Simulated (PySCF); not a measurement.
# doublet [C2HCl2F3]+: levels of theory compared

Aim: a comparison of 5 runs (UHF/STO-3G, UHF/3-21G, UB3LYP/6-31G*, UB2PLYP/def2-SVP, USCS-MP2/def2-SVP) of doublet [C2HCl2F3]+. 

The results are computed with PySCF 2.14.0.

3 further runs of the same task are left out: 1 that didn't finish, 2 set aside as unsound or not needed.

## 1. Starting point

[C2HCl2F3]+ has 8 atoms, charge +1, and is taken as a doublet. SMILES of the parent species: `FC(F)(F)C(Cl)Cl`. The shape is that of a GFN2-xTB optimisation. That shape belongs to the parent species and isn't relaxed for this state.

Bond lengths: F1–C2 1.336 Å, C2–F3 1.336 Å, C2–F4 1.328 Å, C2–C5 1.533 Å, C5–Cl6 1.772 Å, C5–Cl7 1.773 Å, C5–H8 1.093 Å. Some angles: F1–C2–F3 106.7°, F1–C2–F4 107.5°, F1–C2–C5 110.9°, F3–C2–F4 107.5°, F3–C2–C5 110.9°, F4–C2–C5 113.0°, C2–C5–Cl6 108.9°, C2–C5–Cl7 108.9°, Cl6–C5–Cl7 111.4°, C2–C5–H8 109.4°.

## 2. A single-point energy at UHF/STO-3G (run 1)

File input.py:

```python
from pyscf import gto, scf

mol = gto.M(
    atom='''
F     -0.411620    -2.564831     2.169613
C      0.340472    -1.422529     0.046601
F      2.815276    -1.869619    -0.181565
F     -0.813074    -2.556592    -1.871509
C     -0.188122     1.423739     0.162214
Cl    -3.477380     1.901178     0.569034
Cl     0.914968     2.846003    -2.664023
H      0.819461     2.242632     1.769615
''',
    unit='bohr',
    basis='sto-3g',
    charge=1,
    verbose=4,
    spin=1,
    max_memory=1860,
)

myscf = scf.UHF(mol)
myscf.conv_tol = 1e-10
myscf.kernel()
if not myscf.converged:
    myscf = myscf.newton().run(myscf.mo_coeff, myscf.mo_occ)

etot = myscf.e_tot
print('E = %.10f Eh' % etot)
```

Run with:

```sh
$ OMP_NUM_THREADS=1 python input.py
```

The log of the run:

```text
PySCF version 2.14.0

[... 148 lines left out ...]
converged SCF energy = -1278.26292900313  <S^2> = 0.76205022  2S+1 = 2.0120141
E = -1278.2629290031 Eh
```

It took 0.68 s on 1 thread of Intel Xeon 6975P-C (Granite Rapids), shared host; peak memory 0.1 GiB.

## 3. The energy at UHF/3-21G (run 2)

File job.py:

```python
from pyscf import gto

mol = gto.M(
    atom='''
F       -0.217820      -1.357250       1.148110
C        0.180170      -0.752770       0.024660
F        1.489780      -0.989360      -0.096080
F       -0.430260      -1.352890      -0.990360
C       -0.099550       0.753410       0.085840
Cl      -1.840150       1.006060       0.301120
Cl       0.484180       1.506040      -1.409740
H        0.433640       1.186750       0.936440
''',
    spin=1,
    verbose=3,
    max_memory=1860,
    basis='3-21g',
    charge=1,
)

mf = mol.UHF()
mf.conv_tol = 1e-10
mf.kernel()
if not mf.converged:
    mf = mf.newton().run(mf.mo_coeff, mf.mo_occ)

etot = mf.e_tot
print('E(%s) = %.9f' % ('HF', etot))
```

Run with:

```sh
$ OMP_NUM_THREADS=1 python job.py
```

The log of the run:

```text
converged SCF energy = -1286.72220154065  <S^2> = 0.76078925  2S+1 = 2.0107603
E(HF) = -1286.722201541
```

Run time: 1.5 s. Hardware: 1 thread of Intel Xeon 6975P-C (Granite Rapids), shared host; peak memory 0.14 GiB.

Runs 3 to 4 aren't shown in full; the table further down has their settings and results.

## 4. A single-point energy at USCS-MP2/def2-SVP (run 5)

File calc.py:

```python
from pyscf import gto, scf, mp

mol = gto.M(
    atom='''
F       -0.217820      -1.357250       1.148110
C        0.180170      -0.752770       0.024660
F        1.489780      -0.989360      -0.096080
F       -0.430260      -1.352890      -0.990360
C       -0.099550       0.753410       0.085840
Cl      -1.840150       1.006060       0.301120
Cl       0.484180       1.506040      -1.409740
H        0.433640       1.186750       0.936440
''',
    max_memory=1860,
    spin=1,
    verbose=3,
    charge=1,
    basis='def2-svp',
)

calc0 = scf.UHF(mol)
calc0.conv_tol = 1e-10
calc0.kernel()
if not calc0.converged:
    calc0 = calc0.newton().run(calc0.mo_coeff, calc0.mo_occ)

pt = mp.MP2(calc0, frozen=15).run()
e_final = calc0.e_tot + 1.2 * pt.e_corr_os + pt.e_corr_ss / 3
print(f'total energy: {e_final:.8f} hartree')
```

Run with:

```sh
$ OMP_NUM_THREADS=1 python calc.py
```

The log of the run:

```text
converged SCF energy = -1292.58800967656  <S^2> = 0.76256927  2S+1 = 2.01253
E(UMP2) = -1293.68722992503  E_corr = -1.09922024846771
E(SCS-UMP2) = -1293.64264039567  E_corr = -1.05463071911016
total energy: -1293.64264040 hartree
```

Run time: 6.3 s. Hardware: 1 thread of Intel Xeon 6975P-C (Granite Rapids), shared host; peak memory 0.39 GiB.

## 5. All runs side by side

| run | level | integration grid | frozen core orbitals | energy (Eh) | HOMO energy (eV) | LUMO energy (eV) | ⟨S²⟩ | wall time |
| --- | --- | --- | --- | --- | --- | --- | --- | --- |
| 1 | UHF/STO-3G | – | – | -1278.262929 | -16.99 | -10.52 | 0.762 | 0.68 s |
| 2 | UHF/3-21G | – | – | -1286.722202 | -17.29 | -11.90 | 0.761 | 1.5 s |
| 3 | UB3LYP/6-31G* (spherical functions) | 5 | – | -1296.288703 | -15.42 | -13.95 | 0.752 | 64 s |
| 4 | UB2PLYP/def2-SVP | 5 | 15 | -1295.140782 | -16.28 | -13.14 | 0.754 | 1.7 min |
| 5 | USCS-MP2/def2-SVP | – | 15 | -1293.642640 | -17.04 | -11.53 | 0.763 | 6.3 s |

## 6. Outcome

| quantity | value |
| --- | --- |
| run 5: total energy | -1293.64264 Eh |
| run 5: HOMO energy (Hartree–Fock orbitals) (highest over α and β) | -17.04 eV |
| run 5: LUMO energy (Hartree–Fock orbitals) (lowest over α and β) | -11.53 eV |
| run 5: correlation energy (15 core orbitals frozen) | -1054.6 mEh |
| run 5: ⟨S²⟩ of the reference determinant | 0.763 |

What this shows: Totals of different functionals can't be ranked against each other. In run 1 the basis is minimal, so the values are rough. All runs together took 2.9 min, the longest 1.7 min.
